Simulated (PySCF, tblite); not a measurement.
# C2H12As2Si2: geometry, infrared bands and NMR shifts

Wanted: the infrared bands and NMR shifts of C2H12As2Si2 (`C[As](C)[SiH2][SiH2][AsH2]`), by calculation.

The runs use tblite 0.8.0 and PySCF 2.14.0, with density-fitted response routines of our own; the level of theory stands in each step. All values are computed, except where a source is named. Atoms are numbered from 0 throughout.

**1. Starting geometry**

18 atoms, charge 0, multiplicity 1; geometry from: force field or distance geometry start.

Bonds of the start (Å): C0–As1 1.97, As1–C2 1.97, As1–Si3 2.33, Si3–Si4 2.24, Si4–As5 2.32, C0–H6 1.12, C0–H7 1.11, C0–H8 1.11, C2–H9 1.12, C2–H10 1.10, C2–H11 1.12, Si3–H12 1.47, Si3–H13 1.47, Si4–H14 1.47, Si4–H15 1.47, As5–H16 1.57, As5–H17 1.56.

**2. Relaxing the molecule with GFN2-xTB**

What the job is given:

```
{"job": {"kind": "relax", "xc": "GFN2-xTB", "basis": "xTB"}, "charge": 0, "multiplicity": 1}
C     -1.468000    -0.506200    -1.157800
As    -0.365900     1.043000    -0.643000
C     -1.847800     1.987700     0.236200
Si     0.339200     0.051600     1.340300
Si     1.695200    -1.668200     0.889100
As     3.503000    -0.904100    -0.354100
H     -2.149900    -0.199200    -1.988700
H     -2.080900    -0.853800    -0.296900
H     -0.815900    -1.331300    -1.503100
H     -2.439300     1.306200     0.892400
H     -1.458200     2.825100     0.840300
H     -2.533400     2.398100    -0.546400
H      1.056600     1.035500     2.171200
H     -0.820000    -0.452700     2.094900
H      0.958900    -2.664800     0.103700
H      2.171000    -2.264600     2.148700
H      3.667200     0.361100     0.562600
H      2.579500    -0.157200    -1.360900
```

The run is started by

```
OMP_NUM_THREADS=1 python probes_run.py task.json out
```

One launch serves the whole session: the jobs run in the order shown.

Output:

```text
step      E/eV     max force
  0    -505.12224    1.035
  1    -505.20089    0.619
  2    -505.24930    0.346
  3    -505.26411    0.301
  4    -505.28994    0.443
  5    -505.30286    0.399
  6    -505.31988    0.302
  7    -505.32757    0.208
  8    -505.33362    0.237
  9    -505.33855    0.217
 10    -505.34405    0.177
 11    -505.34911    0.174
 12    -505.35315    0.145
 13    -505.35633    0.162
 14    -505.35918    0.139
 15    -505.36123    0.119
 16    -505.36233    0.087
 17    -505.36302    0.080
 18    -505.36378    0.102
 19    -505.36483    0.122
 20    -505.36613    0.153
 21    -505.36741    0.130
 22    -505.36837    0.066
 23    -505.36891    0.056
 24    -505.36927    0.052
 25    -505.36962    0.064
 26    -505.36998    0.063
 27    -505.37039    0.052
 28    -505.37079    0.053
 29    -505.37114    0.047
 30    -505.37145    0.046
 31    -505.37173    0.048
 32    -505.37196    0.049
 33    -505.37215    0.043
 34    -505.37233    0.034
 35    -505.37251    0.037
 36    -505.37270    0.039
 37    -505.37286    0.030
 38    -505.37297    0.030
 39    -505.37306    0.021
 40    -505.37313    0.021
 41    -505.37320    0.024
 42    -505.37328    0.029
 43    -505.37340    0.036
 44    -505.37355    0.034
 45    -505.37373    0.032
 46    -505.37387    0.036
 47    -505.37399    0.038
 48    -505.37411    0.038
 49    -505.37424    0.046
 50    -505.37437    0.034
 51    -505.37447    0.024
 52    -505.37455    0.021
 53    -505.37463    0.032
 54    -505.37474    0.040
 55    -505.37483    0.031
 56    -505.37491    0.024
 57    -505.37500    0.026
 58    -505.37514    0.038
 59    -505.37536    0.053
 60    -505.37562    0.049
 61    -505.37582    0.026
 62    -505.37592    0.020
 63    -505.37598    0.020
 64    -505.37610    0.027
 65    -505.37630    0.043
 66    -505.37661    0.057
 67    -505.37694    0.055
 68    -505.37717    0.034
 69    -505.37732    0.029
 70    -505.37745    0.029
 71    -505.37767    0.050
 72    -505.37804    0.074
 73    -505.37858    0.081
 74    -505.37907    0.057
 75    -505.37932    0.023
 76    -505.37942    0.021
 77    -505.37948    0.029
 78    -505.37959    0.025
 79    -505.37981    0.022
 80    -505.37993    0.022
 81    -505.38005    0.024
 82    -505.38017    0.023
 83    -505.38031    0.026
 84    -505.38047    0.027
 85    -505.38058    0.024
 86    -505.38067    0.023
 87    -505.38078    0.022
 88    -505.38095    0.033
 89    -505.38123    0.050
 90    -505.38161    0.056
 91    -505.38200    0.049
 92    -505.38227    0.030
 93    -505.38231    0.077
 94    -505.38255    0.037
 95    -505.38269    0.025
 96    -505.38308    0.039
 97    -505.38337    0.050
 98    -505.38391    0.051
 99    -505.38430    0.040
100    -505.38459    0.032
101    -505.38476    0.032
102    -505.38493    0.030
103    -505.38514    0.041
104    -505.38541    0.044
105    -505.38576    0.041
106    -505.38616    0.044
107    -505.38651    0.050
108    -505.38673    0.033
109    -505.38684    0.020
110    -505.38692    0.022
111    -505.38702    0.026
112    -505.38715    0.032
113    -505.38726    0.024
114    -505.38732    0.017
115    -505.38736    0.014
116    -505.38740    0.017
117    -505.38745    0.017
118    -505.38753    0.020
119    -505.38763    0.027
120    -505.38773    0.029
121    -505.38784    0.030
122    -505.38797    0.028
123    -505.38811    0.025
124    -505.38821    0.019
125    -505.38827    0.015
126    -505.38831    0.017
127    -505.38834    0.016
128    -505.38838    0.017
129    -505.38843    0.019
130    -505.38848    0.019
131    -505.38852    0.012
132    -505.38854    0.008
```

Step by step: (not every step is listed)

| step | energy from step 0 (eV) | largest force (eV/Å) |
| --- | --- | --- |
| 0 | 0.0000 | 1.0352 |
| 1 | -0.0787 | 0.6188 |
| 2 | -0.1271 | 0.3456 |
| 3 | -0.1419 | 0.3011 |
| 4 | -0.1677 | 0.4430 |
| 5 | -0.1806 | 0.3989 |
| 6 | -0.1976 | 0.3016 |
| 7 | -0.2053 | 0.2077 |
| 8 | -0.2114 | 0.2368 |
| 19 | -0.2426 | 0.1225 |
| 30 | -0.2492 | 0.0455 |
| 41 | -0.2510 | 0.0244 |
| 52 | -0.2523 | 0.0213 |
| 63 | -0.2537 | 0.0202 |
| 74 | -0.2568 | 0.0568 |
| 85 | -0.2583 | 0.0242 |
| 96 | -0.2608 | 0.0394 |
| 107 | -0.2643 | 0.0497 |
| 118 | -0.2653 | 0.0197 |
| 127 | -0.2661 | 0.0161 |
| 128 | -0.2661 | 0.0175 |
| 129 | -0.2662 | 0.0187 |
| 130 | -0.2662 | 0.0191 |
| 131 | -0.2663 | 0.0122 |
| 132 | -0.2663 | 0.0077 |

Close pairs (by a distance rule), those that changed most:

| bond | before (Å) | after (Å) | change (Å) |
| --- | --- | --- | --- |
| Si3–Si4 | 2.236 | 2.336 | +0.100 |
| As5–H16 | 1.571 | 1.503 | -0.068 |
| As5–H17 | 1.557 | 1.509 | -0.048 |
| C2–H11 | 1.118 | 1.091 | -0.028 |
| C0–H6 | 1.118 | 1.091 | -0.027 |
| C2–H9 | 1.116 | 1.089 | -0.027 |
| C0–H7 | 1.112 | 1.090 | -0.022 |
| Si4–As5 | 2.323 | 2.342 | +0.019 |

The end geometry stands in the next job.

**3. Infrared spectrum with GFN2-xTB**

What the job is given:

```
{"job": {"kind": "ir", "xc": "GFN2-xTB", "basis": "xTB"}, "charge": 0, "multiplicity": 1}
C     -1.211454    -0.371482    -1.261890
As    -0.348992     1.198099    -0.424610
C     -2.001533     2.020388     0.268462
Si     0.271389     0.078723     1.537275
Si     1.734981    -1.668312     1.023526
As     3.253323    -1.157559    -0.684963
H     -1.783836    -0.055341    -2.134967
H     -1.891996    -0.870143    -0.571448
H     -0.462549    -1.091259    -1.595587
H     -2.631248     1.290617     0.775488
H     -1.763011     2.820170     0.968565
H     -2.573042     2.455689    -0.552399
H      0.906796     1.038004     2.461898
H     -0.904802    -0.416218     2.283229
H      1.000766    -2.878221     0.595678
H      2.517420    -2.121300     2.186999
H      3.668205     0.113013     0.001811
H      2.210825    -0.378550    -1.448677
```

Output:

```text
mode    cm-1     km/mol
  1      27.6      0.44
  2      38.1      0.09
  3      55.6      0.34
  4      98.5      1.25
  5     107.3      0.53
  6     142.3      0.16
  7     161.1      1.02
  8     171.5      1.15
  9     172.3      0.40
 10     222.2      1.40
 11     306.9     21.89
 12     321.4      3.71
 13     358.2      6.23
 14     373.7      5.82
 15     454.4      3.56
 16     515.8      3.48
 17     545.7     13.65
 18     566.2    108.48
 19     568.3     19.08
 20     577.7    668.73
 21     612.1    175.07
 22     686.9     32.34
 23     695.1     13.29
 24     763.6      1.34
 25     800.8    163.16
 26     811.4     29.48
 27     818.0    325.84
 28     827.7     20.96
 29     852.6     65.27
 30    1005.0    166.87
 31    1314.9      1.92
 32    1324.3      1.80
 33    1460.6      0.39
 34    1467.5      2.11
 35    1470.9      4.28
 36    1476.2      2.02
 37    1855.9    633.91
 38    1901.9    522.53
 39    2100.2     72.60
 40    2106.3    395.33
 41    2128.8    465.62
 42    2145.3    443.17
 43    2963.9     20.41
 44    2966.2     28.37
 45    2969.5     85.48
 46    2975.3     25.83
 47    2979.5     37.81
 48    2990.8     29.98
```

The strongest bands and the atoms that carry them (share of the mass-weighted mode):

| cm⁻¹ | km/mol | atoms |
| --- | --- | --- |
| 578 | 668.7 | C2 18 %, H13 17 %, H15 16 %, H14 13 % |
| 612 | 175.1 | H12 34 %, H16 19 %, H13 17 %, H17 12 % |
| 818 | 325.8 | H14 28 %, H15 26 % |
| 1856 | 633.9 | H17 98 % |
| 1902 | 522.5 | H16 98 % |
| 2106 | 395.3 | H13 65 %, H14 27 % |
| 2129 | 465.6 | H12 84 %, H14 10 % |
| 2145 | 443.2 | H15 94 % |

**4. Nuclear shieldings: PBE0/pcSseg-1**

Settings changed since step 3:

```diff
@@ -1,2 +1,2 @@
-{"job": {"kind": "ir", "xc": "GFN2-xTB", "basis": "xTB"}, "charge": 0, "multiplicity": 1}
+{"job": {"kind": "nmr", "xc": "PBE0", "basis": "pcSseg-1"}, "charge": 0, "multiplicity": 1}
 C     -1.211454    -0.371482    -1.261890
```

Method: GIAO PBE0/pcSseg-1 NMR shielding, non-relativistic, gas phase.

Output:

```text
coarse grid: 67512 points
cycle   1  E = -5132.7312475095  dE = -1.592e+00  |g| = 9.978e-01  |ddm| = 3.946e+00
cycle   2  E = -5132.7210940824  dE =  1.015e-02  |g| = 7.704e-01  |ddm| = 7.633e-01
cycle   3  E = -5132.7833042783  dE = -6.221e-02  |g| = 1.686e-01  |ddm| = 5.998e-01
cycle   4  E = -5132.7895198202  dE = -6.216e-03  |g| = 4.239e-02  |ddm| = 2.055e-01
cycle   5  E = -5132.7899549357  dE = -4.351e-04  |g| = 5.054e-03  |ddm| = 4.360e-02
cycle   6  E = -5132.7899591278  dE = -4.192e-06  |g| = 1.600e-03  |ddm| = 8.230e-03
final grid: 136880 points
cycle   7  E = -5132.7900184374  dE =  3.823e-08  |g| = 1.996e-03  |ddm| = 6.172e-03
cycle   8  E = -5132.7900179798  dE =  4.576e-07  |g| = 2.614e-03  |ddm| = 5.553e-03
cycle   9  E = -5132.7900193086  dE = -1.329e-06  |g| = 1.732e-04  |ddm| = 2.933e-03
cycle  10  E = -5132.7900193150  dE = -6.388e-09  |g| = 3.415e-05  |ddm| = 2.216e-04
cycle  11  E = -5132.7900193153  dE = -3.220e-10  |g| = 4.257e-06  |ddm| = 3.774e-05
converged SCF energy = -5132.7900193153

GIAO shielding tensors (ppm)
atom      isotropic    diamagn.    paramagn.     s11        s22        s33       span
  0 C      177.334     250.733     -73.399    163.556    179.623    188.823     25.267
  1 As    1651.351    2878.086   -1226.735   1507.502   1653.616   1792.934    285.432
  2 C      175.901     247.921     -72.020    162.775    174.516    190.413     27.639
  3 Si     419.247     881.738    -462.490    361.903    420.756    475.083    113.179
  4 Si     443.389     880.443    -437.054    420.594    431.908    477.664     57.070
  5 As    2002.457    2880.085    -877.628   1867.967   1928.054   2211.350    343.383
  6 H       30.513      30.398       0.115     24.964     26.915     39.661     14.697
  7 H       30.741      31.905      -1.164     25.991     28.216     38.017     12.026
  8 H       30.766      31.965      -1.199     24.198     30.037     38.064     13.866
  9 H       30.618      30.440       0.179     24.872     28.852     38.132     13.260
 10 H       30.618      29.306       1.312     24.933     27.260     39.660     14.728
 11 H       30.449      28.987       1.463     24.666     26.984     39.698     15.033
 12 H       27.631      30.107      -2.477     23.829     25.298     33.764      9.935
 13 H       27.908      30.302      -2.393     23.636     26.187     33.901     10.265
 14 H       27.633      29.301      -1.668     23.877     25.728     33.293      9.416
 15 H       27.628      28.659      -1.031     22.972     25.338     34.574     11.602
 16 H       30.006      30.267      -0.261     23.037     25.191     41.790     18.752
 17 H       29.756      31.371      -1.614     20.656     25.925     42.688     22.032
```

Wall time 3 min (1 thread of Intel Xeon at 2.50GHz, shared host); peak memory 0.99 GiB.

Shifts follow as δ = σ(reference) − σ, with reference shieldings (ppm) from runs at the same level and on the same kind of geometry: ¹H TMS 31.72, ¹³C TMS 186.9, ²⁹Si TMS 349.2, ⁷⁵As AsH3 1989. The references are single molecules in the gas phase. Shifts against hydride references such as AlH4− lie on their own scale. Atoms listed in one row are averaged.

| atoms | environment | σ (ppm) | δ (ppm) |
| --- | --- | --- | --- |
| C0, C2 | methyl carbon bonded to As | 176.6 | 10.3 |
| H14, H15 | hydrogen on a silicon bonded to As, Si | 27.63 | 4.09 |
| H12, H13 | hydrogen on a silicon bonded to As, Si | 27.77 | 3.95 |
| H16, H17 | hydrogen on an arsenic bonded to Si | 29.88 | 1.84 |
| H6, H7, H8, H9, H10, H11 | hydrogen on a methyl carbon bonded to As | 30.62 | 1.10 |
| As1 | arsenic bonded to 2 C, Si | 1651 | 337 |
| As5 | arsenic bonded to Si, 2 H | 2002 | -14 |
| Si3 | silicon bonded to As, Si, 2 H | 419.2 | -70.1 |
| Si4 | silicon bonded to As, Si, 2 H | 443.4 | -94.2 |

Charges from the same density, by scheme (e):

| atoms | Mulliken | IAO | Hirshfeld | ESP fit |
| --- | --- | --- | --- | --- |
| C0, C2 | -0.41 | -0.60 | -0.17 | -0.16 |
| As1 | -0.21 | 0.28 | 0.13 | -0.19 |
| Si3 | 0.25 | 0.21 | 0.15 | 0.03 |
| Si4 | 0.24 | 0.24 | 0.16 | 0.32 |
| As5 | -0.33 | -0.02 | 0.04 | -0.19 |

Mayer bond orders: C0–As1 1.01, As1–C2 1.02, As1–Si3 0.91, Si3–Si4 0.88, Si4–As5 0.93.

**5. Outcome**

| quantity | value |
| --- | --- |
| strongest single infrared mode (GFN2-xTB) | 578 cm⁻¹, 669 km/mol |
| zero-point energy (GFN2-xTB) | 74.7 kcal/mol |
| ¹³C shifts against TMS (PBE0/pcSseg-1, means over atoms taken as alike) | 10.3 ppm |
| ¹H shifts against TMS (PBE0/pcSseg-1, means over atoms taken as alike) | 4.09, 3.95, 1.84, 1.10 ppm |
| ⁷⁵As shifts against AsH3 (PBE0/pcSseg-1) | 337, -14 ppm |
| ²⁹Si shifts against TMS (PBE0/pcSseg-1) | -70.1, -94.2 ppm |

Over 132 steps the energy fell by 0.266 eV; of the close pairs, Si3–Si4 changed most, 2.236 to 2.336 Å. No mode is imaginary among the 48: a minimum at this level. The strongest single mode, at 578 cm⁻¹, is spread over several atoms, C2, H13, H15, H14 among them. GFN2-xTB is a fitted tight-binding method: band positions and strengths are rough. Its intensities can rank the bands wrongly. At PBE0/pcSseg-1: Shielding is most anisotropic at As5 (span 343 ppm, paramagnetic term -878 ppm). Spin-orbit coupling is left out, which matters for shieldings and couplings at and beside the heavy atoms.
